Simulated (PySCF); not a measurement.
# B3H6NO: spin-spin couplings at several levels of theory, part 2 of 3

PySCF 2.14.0. Atoms count from 0. The steps go on from the part before.

**6. J couplings: PBE0/pcJ-1**

Job settings and geometry (Å):

```
{"job": {"kind": "j", "xc": "PBE0", "basis": "pcJ-1"}, "charge": 0, "multiplicity": 1}
B      2.381384     0.108297     0.569341
N      0.995788     0.367326     0.508295
B     -0.013405    -0.561166     0.097999
O     -1.305065    -0.180423     0.090939
B     -2.603296     0.120784     0.066350
H      2.786885    -0.983258     0.250148
H      3.132275     0.980565     0.939221
H      0.674377     1.292237     0.781610
H      0.280785    -1.679212    -0.242352
H     -3.076004     0.589978    -0.945529
H     -3.266656    -0.072889     1.061468
```

With the program's defaults for keys left out, this is: PBE0/pcJ-1 indirect spin-spin coupling, non-relativistic, gas phase.

Standard output:

```text
coarse grid: 9128 points
cycle   1  E = -207.9058049495  dE =  3.363e-01  |g| = 6.198e-01  |ddm| = 2.524e+00
cycle   2  E = -207.7936908598  dE =  1.121e-01  |g| = 1.007e+00  |ddm| = 8.788e-01
cycle   3  E = -207.9749263478  dE = -1.812e-01  |g| = 9.418e-02  |ddm| = 5.943e-01
cycle   4  E = -207.9764500448  dE = -1.524e-03  |g| = 4.510e-02  |ddm| = 8.065e-02
cycle   5  E = -207.9768301313  dE = -3.801e-04  |g| = 1.274e-02  |ddm| = 2.858e-02
cycle   6  E = -207.9768661578  dE = -3.603e-05  |g| = 2.139e-03  |ddm| = 8.809e-03
cycle   7  E = -207.9768672126  dE = -1.055e-06  |g| = 4.250e-04  |ddm| = 1.691e-03
final grid: 88056 points
cycle   8  E = -208.0121987263  dE = -9.050e-05  |g| = 9.357e-03  |ddm| = 1.493e-02
cycle   9  E = -208.0121755247  dE =  2.320e-05  |g| = 1.473e-02  |ddm| = 1.140e-02
cycle  10  E = -208.0122145122  dE = -3.899e-05  |g| = 9.047e-04  |ddm| = 7.331e-03
cycle  11  E = -208.0122146832  dE = -1.710e-07  |g| = 3.861e-04  |ddm| = 9.802e-04
cycle  12  E = -208.0122147083  dE = -2.510e-08  |g| = 1.278e-04  |ddm| = 2.593e-04
cycle  13  E = -208.0122147116  dE = -3.303e-09  |g| = 1.666e-05  |ddm| = 7.365e-05
cycle  14  E = -208.0122147117  dE = -5.753e-11  |g| = 4.823e-06  |ddm| = 1.492e-05
converged SCF energy = -208.0122147117

Indirect spin-spin couplings (Hz)
  i      j    bonds     total        FC       PSO       DSO        SD
  0 B    1 N    1    -22.943   -25.737     3.087    -0.062    -0.232
  0 B    2 B    2      3.767     3.853    -0.023    -0.106     0.043
  0 B    3 O    3     -3.433    -3.106    -0.198     0.059    -0.188
  0 B    5 H    1    138.367   138.508    -1.124     0.530     0.453
  0 B    6 H    1    134.659   134.814    -1.091     0.503     0.434
  0 B    7 H    2     -4.105    -2.724    -0.372    -0.911    -0.097
  0 B    8 H    3      2.647     2.840    -0.073    -0.097    -0.024
  1 N    2 B    1    -26.296   -28.165     2.121    -0.104    -0.148
  1 N    3 O    2      0.631     1.120    -0.551    -0.002     0.065
  1 N    4 B    3     -0.242    -0.264    -0.029     0.044     0.007
  1 N    5 H    2     -3.071    -3.621     0.460     0.088     0.003
  1 N    6 H    2     -1.460    -1.936     0.393     0.097    -0.014
  1 N    7 H    1    -72.454   -69.385    -2.512    -0.305    -0.253
  1 N    8 H    2    -10.183   -10.480     0.224     0.074    -0.001
  1 N    9 H    4      0.300     0.272    -0.060     0.078     0.010
  1 N   10 H    4      0.301     0.273    -0.059     0.078     0.010
  2 B    3 O    1    -29.921   -34.168     4.754    -0.136    -0.370
  2 B    4 B    2      6.352     6.489     0.136    -0.357     0.085
  2 B    5 H    3      6.511     6.628    -0.180     0.063    -0.000
  2 B    6 H    3      9.656     9.721     0.436    -0.486    -0.015
  2 B    7 H    2     -4.052    -3.239    -0.075    -0.648    -0.089
  2 B    8 H    1    165.971   165.598    -1.202     1.085     0.490
  2 B    9 H    3      1.279     1.295     0.485    -0.527     0.026
  2 B   10 H    3      1.221     1.236     0.481    -0.522     0.026
  3 O    4 B    1    -24.324   -30.313     6.449    -0.089    -0.371
  3 O    6 H    4     -0.729    -0.732    -0.127     0.131         -
  3 O    7 H    3     -2.376    -2.696     0.352    -0.032         -
  3 O    8 H    2    -10.605   -11.154     0.437     0.112         -
  3 O    9 H    2     -5.687    -6.615     0.788     0.140         -
  3 O   10 H    2     -5.560    -6.487     0.787     0.140         -
  4 B    8 H    3      1.418     1.459     0.512    -0.578     0.025
  4 B    9 H    1    149.400   149.362    -1.102     0.625     0.515
  4 B   10 H    1    149.201   149.163    -1.101     0.625     0.514
  5 H    6 H    2      8.841     8.921     1.934    -2.013         -
  5 H    7 H    3     13.814    14.176     2.698    -3.060         -
  5 H    8 H    4      0.162     0.154    -0.846     0.854         -
  5 H    9 H    6     -0.204    -0.128     0.551    -0.627         -
  5 H   10 H    6     -0.205    -0.129     0.548    -0.623         -
  6 H    7 H    3      8.327     8.662     0.083    -0.418         -
  6 H    8 H    4     -0.221    -0.112     1.092    -1.201         -
  6 H    9 H    6     -0.248    -0.180     0.520    -0.588         -
  6 H   10 H    6     -0.249    -0.181     0.516    -0.585         -
  7 H    8 H    3      8.822     9.029     2.795    -3.003         -
  8 H    9 H    4     -1.901    -1.778     0.932    -1.056         -
  8 H   10 H    4     -1.904    -1.781     0.928    -1.052         -
  9 H   10 H    2     18.533    18.561     1.990    -2.018         -
```

Wall time 19 s (1 thread of Arm Neoverse V1, shared host); peak memory 0.77 GiB.

This run: J(B2,H8) 166.0 Hz, J(B4,H9) 149.3 Hz, J(B0,H5) 136.5 Hz (means over like pairs).

**7. Spin-spin couplings: B97-2/pcJ-1**

The job, as its differences from that of step 6:

```diff
@@ -1,2 +1,2 @@
-{"job": {"kind": "j", "xc": "PBE0", "basis": "pcJ-1"}, "charge": 0, "multiplicity": 1}
+{"job": {"kind": "j", "xc": "B97-2", "basis": "pcJ-1"}, "charge": 0, "multiplicity": 1}
 B      2.381384     0.108297     0.569341
```

With the program's defaults for keys left out, this is: B97-2/pcJ-1 indirect spin-spin coupling, non-relativistic, gas phase.

Standard output:

```text
coarse grid: 9128 points
cycle   1  E = -208.0917801161  dE =  3.233e-01  |g| = 6.543e-01  |ddm| = 2.536e+00
cycle   2  E = -207.9482587939  dE =  1.435e-01  |g| = 1.097e+00  |ddm| = 9.518e-01
cycle   3  E = -208.1682698656  dE = -2.200e-01  |g| = 1.052e-01  |ddm| = 6.601e-01
cycle   4  E = -208.1702238142  dE = -1.954e-03  |g| = 5.019e-02  |ddm| = 9.201e-02
cycle   5  E = -208.1706952774  dE = -4.715e-04  |g| = 1.407e-02  |ddm| = 3.215e-02
cycle   6  E = -208.1707399653  dE = -4.469e-05  |g| = 2.669e-03  |ddm| = 1.018e-02
cycle   7  E = -208.1707415984  dE = -1.633e-06  |g| = 5.106e-04  |ddm| = 2.049e-03
final grid: 88056 points
cycle   8  E = -208.2016324374  dE = -1.151e-04  |g| = 6.427e-03  |ddm| = 1.699e-02
cycle   9  E = -208.2016231276  dE =  9.310e-06  |g| = 9.669e-03  |ddm| = 7.201e-03
cycle  10  E = -208.2016387065  dE = -1.558e-05  |g| = 9.456e-04  |ddm| = 5.094e-03
cycle  11  E = -208.2016388923  dE = -1.858e-07  |g| = 1.956e-04  |ddm| = 8.747e-04
cycle  12  E = -208.2016389004  dE = -8.108e-09  |g| = 8.264e-05  |ddm| = 1.671e-04
cycle  13  E = -208.2016389019  dE = -1.485e-09  |g| = 1.858e-05  |ddm| = 6.042e-05
cycle  14  E = -208.2016389019  dE = -6.639e-11  |g| = 3.259e-06  |ddm| = 1.150e-05
converged SCF energy = -208.2016389019

Indirect spin-spin couplings (Hz)
  i      j    bonds     total        FC       PSO       DSO        SD
  0 B    1 N    1    -25.028   -27.727     2.977    -0.062    -0.217
  0 B    2 B    2      4.134     4.225    -0.021    -0.107     0.037
  0 B    3 O    3     -3.438    -3.139    -0.192     0.059    -0.166
  0 B    5 H    1    141.656   141.767    -1.092     0.527     0.455
  0 B    6 H    1    138.191   138.311    -1.060     0.500     0.440
  0 B    7 H    2     -3.755    -2.404    -0.336    -0.913    -0.102
  0 B    8 H    3      2.684     2.871    -0.070    -0.097    -0.021
  0 B    9 H    5      0.213     0.242     0.230    -0.261     0.002
  0 B   10 H    5      0.214     0.242     0.229    -0.260     0.002
  1 N    2 B    1    -27.922   -29.741     2.065    -0.104    -0.142
  1 N    3 O    2      0.392     0.860    -0.540    -0.002     0.073
  1 N    4 B    3     -0.415    -0.438    -0.029     0.044     0.007
  1 N    5 H    2     -3.197    -3.745     0.444     0.088     0.015
  1 N    6 H    2     -1.480    -1.957     0.380     0.097    -0.001
  1 N    7 H    1    -69.746   -66.585    -2.535    -0.305    -0.321
  1 N    8 H    2     -9.997   -10.296     0.218     0.074     0.007
  1 N    9 H    4      0.283     0.257    -0.060     0.078     0.009
  1 N   10 H    4      0.284     0.257    -0.060     0.078     0.009
  2 B    3 O    1    -32.814   -36.916     4.585    -0.136    -0.347
  2 B    4 B    2      6.140     6.256     0.157    -0.357     0.085
  2 B    5 H    3      6.460     6.575    -0.179     0.063    -0.000
  2 B    6 H    3      9.379     9.432     0.440    -0.486    -0.007
  2 B    7 H    2     -3.591    -2.792    -0.062    -0.649    -0.088
  2 B    8 H    1    167.017   166.632    -1.189     1.081     0.493
  2 B    9 H    3      1.877     1.893     0.487    -0.527     0.024
  2 B   10 H    3      1.825     1.841     0.482    -0.523     0.024
  3 O    4 B    1    -28.072   -33.780     6.165    -0.089    -0.368
  3 O    6 H    4     -0.724    -0.727    -0.128     0.131         -
  3 O    7 H    3     -2.301    -2.615     0.345    -0.032         -
  3 O    8 H    2    -10.170   -10.706     0.424     0.112         -
  3 O    9 H    2     -5.531    -6.431     0.761     0.140         -
  3 O   10 H    2     -5.404    -6.304     0.760     0.140         -
  4 B    6 H    5      0.151     0.176     0.244    -0.272     0.003
  4 B    8 H    3      2.290     2.329     0.515    -0.578     0.023
  4 B    9 H    1    152.779   152.727    -1.077     0.622     0.507
  4 B   10 H    1    152.580   152.528    -1.077     0.622     0.506
  5 H    6 H    2      9.610     9.690     1.936    -2.016         -
  5 H    7 H    3     12.707    13.063     2.707    -3.062         -
  5 H    8 H    4      0.747     0.739    -0.845     0.854         -
  5 H    9 H    6     -0.173    -0.097     0.551    -0.627         -
  5 H   10 H    6     -0.173    -0.098     0.548    -0.624         -
  6 H    7 H    3      7.748     8.082     0.085    -0.419         -
  6 H    9 H    6     -0.195    -0.127     0.520    -0.588         -
  6 H   10 H    6     -0.195    -0.128     0.517    -0.585         -
  7 H    8 H    3      8.004     8.210     2.800    -3.005         -
  8 H    9 H    4     -1.499    -1.376     0.934    -1.056         -
  8 H   10 H    4     -1.501    -1.378     0.929    -1.052         -
  9 H   10 H    2     18.611    18.641     1.991    -2.021         -
```

Run time: 18 s. Hardware: 1 thread of Arm Neoverse V1, shared host; peak memory 0.78 GiB.

This run: J(B2,H8) 167.0 Hz, J(B4,H9) 152.7 Hz, J(B0,H5) 139.9 Hz (means over like pairs).

**8. Spin-spin couplings: CAM-B3LYP/pcJ-1**

The job, as its differences from that of step 7:

```diff
@@ -1,2 +1,2 @@
-{"job": {"kind": "j", "xc": "B97-2", "basis": "pcJ-1"}, "charge": 0, "multiplicity": 1}
+{"job": {"kind": "j", "xc": "CAM-B3LYP", "basis": "pcJ-1"}, "charge": 0, "multiplicity": 1}
 B      2.381384     0.108297     0.569341
```

Level: CAM-B3LYP/pcJ-1 indirect spin-spin coupling, non-relativistic, gas phase.

Standard output:

```text
coarse grid: 9128 points
cycle   1  E = -208.0517213979  dE =  4.291e-01  |g| = 6.709e-01  |ddm| = 2.473e+00
cycle   2  E = -208.0009503787  dE =  5.077e-02  |g| = 9.017e-01  |ddm| = 7.587e-01
cycle   3  E = -208.1351924484  dE = -1.342e-01  |g| = 6.444e-02  |ddm| = 4.703e-01
cycle   4  E = -208.1357718201  dE = -5.794e-04  |g| = 4.302e-02  |ddm| = 5.802e-02
cycle   5  E = -208.1361151220  dE = -3.433e-04  |g| = 7.913e-03  |ddm| = 2.412e-02
cycle   6  E = -208.1361287237  dE = -1.360e-05  |g| = 1.594e-03  |ddm| = 6.457e-03
cycle   7  E = -208.1361294019  dE = -6.781e-07  |g| = 3.158e-04  |ddm| = 1.735e-03
final grid: 88056 points
cycle   8  E = -208.1788794336  dE = -9.543e-05  |g| = 4.301e-03  |ddm| = 1.066e-02
cycle   9  E = -208.1788784544  dE =  9.791e-07  |g| = 4.591e-03  |ddm| = 3.837e-03
cycle  10  E = -208.1788823600  dE = -3.906e-06  |g| = 4.075e-04  |ddm| = 2.247e-03
cycle  11  E = -208.1788823915  dE = -3.146e-08  |g| = 1.590e-04  |ddm| = 2.497e-04
cycle  12  E = -208.1788823955  dE = -3.980e-09  |g| = 3.670e-05  |ddm| = 8.864e-05
cycle  13  E = -208.1788823958  dE = -3.723e-10  |g| = 1.371e-05  |ddm| = 3.709e-05
converged SCF energy = -208.1788823958

Indirect spin-spin couplings (Hz)
  i      j    bonds     total        FC       PSO       DSO        SD
  0 B    1 N    1    -23.551   -26.481     3.202    -0.061    -0.212
  0 B    2 B    2      4.174     4.266    -0.030    -0.107     0.045
  0 B    3 O    3     -3.430    -3.126    -0.192     0.059    -0.170
  0 B    5 H    1    143.655   143.878    -1.122     0.517     0.382
  0 B    6 H    1    139.480   139.717    -1.089     0.489     0.362
  0 B    7 H    2     -3.539    -2.141    -0.390    -0.913    -0.096
  0 B    8 H    3      3.020     3.215    -0.075    -0.097    -0.024
  1 N    2 B    1    -27.035   -28.985     2.197    -0.103    -0.144
  1 N    3 O    2      0.871     1.364    -0.575    -0.002     0.084
  1 N    4 B    3     -0.144    -0.163    -0.032     0.044     0.007
  1 N    5 H    2     -3.780    -4.330     0.459     0.089     0.003
  1 N    6 H    2     -2.228    -2.700     0.389     0.098    -0.015
  1 N    7 H    1    -75.307   -72.155    -2.605    -0.306    -0.242
  1 N    8 H    2    -10.983   -11.279     0.223     0.074    -0.002
  1 N    9 H    4      0.194     0.167    -0.060     0.078     0.009
  1 N   10 H    4      0.195     0.167    -0.059     0.078     0.009
  2 B    3 O    1    -31.510   -35.930     4.872    -0.136    -0.317
  2 B    4 B    2      7.308     7.405     0.166    -0.357     0.096
  2 B    5 H    3      6.961     7.082    -0.183     0.063    -0.001
  2 B    6 H    3      9.558     9.621     0.436    -0.487    -0.012
  2 B    7 H    2     -3.774    -2.944    -0.091    -0.649    -0.089
  2 B    8 H    1    171.837   171.551    -1.202     1.070     0.418
  2 B    9 H    3      0.787     0.802     0.489    -0.527     0.023
  2 B   10 H    3      0.728     0.743     0.485    -0.523     0.023
  3 O    4 B    1    -25.911   -32.180     6.662    -0.088    -0.305
  3 O    6 H    4     -0.699    -0.704    -0.125     0.131         -
  3 O    7 H    3     -2.499    -2.830     0.363    -0.032         -
  3 O    8 H    2    -12.013   -12.542     0.417     0.113         -
  3 O    9 H    2     -7.068    -7.979     0.771     0.140         -
  3 O   10 H    2     -6.933    -7.843     0.770     0.140         -
  4 B    8 H    3      0.836     0.878     0.514    -0.578     0.022
  4 B    9 H    1    155.059   155.102    -1.093     0.612     0.439
  4 B   10 H    1    154.845   154.888    -1.093     0.612     0.438
  5 H    6 H    2     11.815    11.900     1.938    -2.024         -
  5 H    7 H    3     13.950    14.310     2.704    -3.063         -
  5 H    8 H    4      0.444     0.434    -0.845     0.854         -
  5 H    9 H    6     -0.151    -0.075     0.551    -0.627         -
  5 H   10 H    6     -0.151    -0.075     0.548    -0.624         -
  6 H    7 H    3      8.657     8.987     0.088    -0.418         -
  6 H    9 H    6     -0.172    -0.104     0.520    -0.589         -
  6 H   10 H    6     -0.173    -0.104     0.516    -0.585         -
  7 H    8 H    3      8.944     9.152     2.797    -3.006         -
  8 H    9 H    4     -1.296    -1.173     0.934    -1.057         -
  8 H   10 H    4     -1.297    -1.174     0.929    -1.053         -
  9 H   10 H    2     22.478    22.511     1.995    -2.028         -
```

Run time: 25 s. Hardware: 1 thread of Arm Neoverse V1, shared host; peak memory 0.91 GiB.

Key values: J(B2,H8) 171.8 Hz, J(B4,H9) 155.0 Hz, J(B0,H5) 141.6 Hz (means over like pairs).

**9. Spin-spin couplings: BHandHLYP/pcJ-1**

The job, as its differences from that of step 8:

```diff
@@ -1,2 +1,2 @@
-{"job": {"kind": "j", "xc": "CAM-B3LYP", "basis": "pcJ-1"}, "charge": 0, "multiplicity": 1}
+{"job": {"kind": "j", "xc": "BHandHLYP", "basis": "pcJ-1"}, "charge": 0, "multiplicity": 1}
 B      2.381384     0.108297     0.569341
```

With the program's defaults for keys left out, this is: BHandHLYP/pcJ-1 indirect spin-spin coupling, non-relativistic, gas phase.

Standard output:

```text
coarse grid: 9128 points
cycle   1  E = -208.0747883581  dE =  4.230e-01  |g| = 5.990e-01  |ddm| = 2.475e+00
cycle   2  E = -208.0609646688  dE =  1.382e-02  |g| = 7.024e-01  |ddm| = 6.620e-01
cycle   3  E = -208.1439022101  dE = -8.294e-02  |g| = 5.741e-02  |ddm| = 3.915e-01
cycle   4  E = -208.1444416044  dE = -5.394e-04  |g| = 3.094e-02  |ddm| = 5.137e-02
cycle   5  E = -208.1446271043  dE = -1.855e-04  |g| = 6.048e-03  |ddm| = 1.884e-02
cycle   6  E = -208.1446348206  dE = -7.716e-06  |g| = 1.072e-03  |ddm| = 4.321e-03
final grid: 88056 points
cycle   7  E = -208.1726459801  dE = -4.543e-05  |g| = 3.449e-03  |ddm| = 8.834e-03
cycle   8  E = -208.1726455726  dE =  4.075e-07  |g| = 3.732e-03  |ddm| = 3.430e-03
cycle   9  E = -208.1726482811  dE = -2.709e-06  |g| = 1.513e-04  |ddm| = 1.856e-03
cycle  10  E = -208.1726482872  dE = -6.053e-09  |g| = 9.867e-05  |ddm| = 1.678e-04
cycle  11  E = -208.1726482891  dE = -1.867e-09  |g| = 2.746e-05  |ddm| = 6.917e-05
cycle  12  E = -208.1726482892  dE = -1.918e-10  |g| = 1.053e-05  |ddm| = 2.297e-05
converged SCF energy = -208.1726482892

Indirect spin-spin couplings (Hz)
  i      j    bonds     total        FC       PSO       DSO        SD
  0 B    1 N    1    -27.162   -29.958     3.067    -0.061    -0.209
  0 B    2 B    2      3.200     3.320    -0.040    -0.107     0.027
  0 B    3 O    3     -3.331    -3.083    -0.167     0.059    -0.139
  0 B    5 H    1    153.201   153.424    -1.066     0.508     0.335
  0 B    6 H    1    149.077   149.314    -1.033     0.480     0.316
  0 B    7 H    2     -5.267    -3.940    -0.313    -0.916    -0.098
  0 B    8 H    3      2.914     3.107    -0.072    -0.098    -0.024
  1 N    2 B    1    -30.669   -32.580     2.162    -0.103    -0.148
  1 N    3 O    2      1.308     1.793    -0.566    -0.002     0.083
  1 N    4 B    3     -0.136    -0.157    -0.030     0.044     0.007
  1 N    5 H    2     -3.611    -4.146     0.445     0.089     0.001
  1 N    6 H    2     -1.995    -2.454     0.377     0.098    -0.016
  1 N    7 H    1    -82.360   -79.199    -2.631    -0.305    -0.225
  1 N    8 H    2    -11.293   -11.590     0.225     0.074    -0.003
  1 N    9 H    4      0.150     0.123    -0.060     0.079     0.009
  1 N   10 H    4      0.151     0.124    -0.059     0.078     0.009
  2 B    3 O    1    -36.230   -40.427     4.602    -0.136    -0.268
  2 B    4 B    2      7.422     7.479     0.196    -0.358     0.105
  2 B    5 H    3      6.858     6.984    -0.186     0.062    -0.002
  2 B    6 H    3      9.825     9.884     0.440    -0.487    -0.011
  2 B    7 H    2     -5.372    -4.562    -0.067    -0.653    -0.091
  2 B    8 H    1    181.174   180.913    -1.175     1.058     0.377
  2 B    9 H    3      0.966     0.979     0.493    -0.529     0.023
  2 B   10 H    3      0.902     0.915     0.488    -0.524     0.023
  3 O    4 B    1    -30.766   -36.657     6.234    -0.089    -0.255
  3 O    6 H    4     -0.692    -0.699    -0.124     0.131         -
  3 O    7 H    3     -2.315    -2.638     0.355    -0.031         -
  3 O    8 H    2    -12.093   -12.590     0.384     0.113         -
  3 O    9 H    2     -7.356    -8.213     0.717     0.140         -
  3 O   10 H    2     -7.217    -8.074     0.716     0.140         -
  4 B    8 H    3      1.069     1.105     0.520    -0.580     0.023
  4 B    9 H    1    164.830   164.885    -1.049     0.602     0.392
  4 B   10 H    1    164.594   164.649    -1.049     0.602     0.391
  5 H    6 H    2     12.351    12.441     1.943    -2.033         -
  5 H    7 H    3     14.755    15.106     2.719    -3.069         -
  5 H    8 H    4      0.450     0.440    -0.842     0.852         -
  6 H    7 H    3      8.860     9.185     0.099    -0.424         -
  6 H    9 H    6     -0.161    -0.091     0.520    -0.589         -
  6 H   10 H    6     -0.161    -0.091     0.517    -0.586         -
  7 H    8 H    3      9.586     9.794     2.803    -3.012         -
  8 H    9 H    4     -1.231    -1.106     0.935    -1.059         -
  8 H   10 H    4     -1.232    -1.107     0.931    -1.055         -
  9 H   10 H    2     24.386    24.425     1.999    -2.038         -
```

Wall time 20 s (1 thread of Arm Neoverse V1, shared host); peak memory 0.77 GiB.

Key values: J(B2,H8) 181.2 Hz, J(B4,H9) 164.7 Hz, J(B0,H5) 151.1 Hz (means over like pairs).

(Part 2 of 3 ends here.)
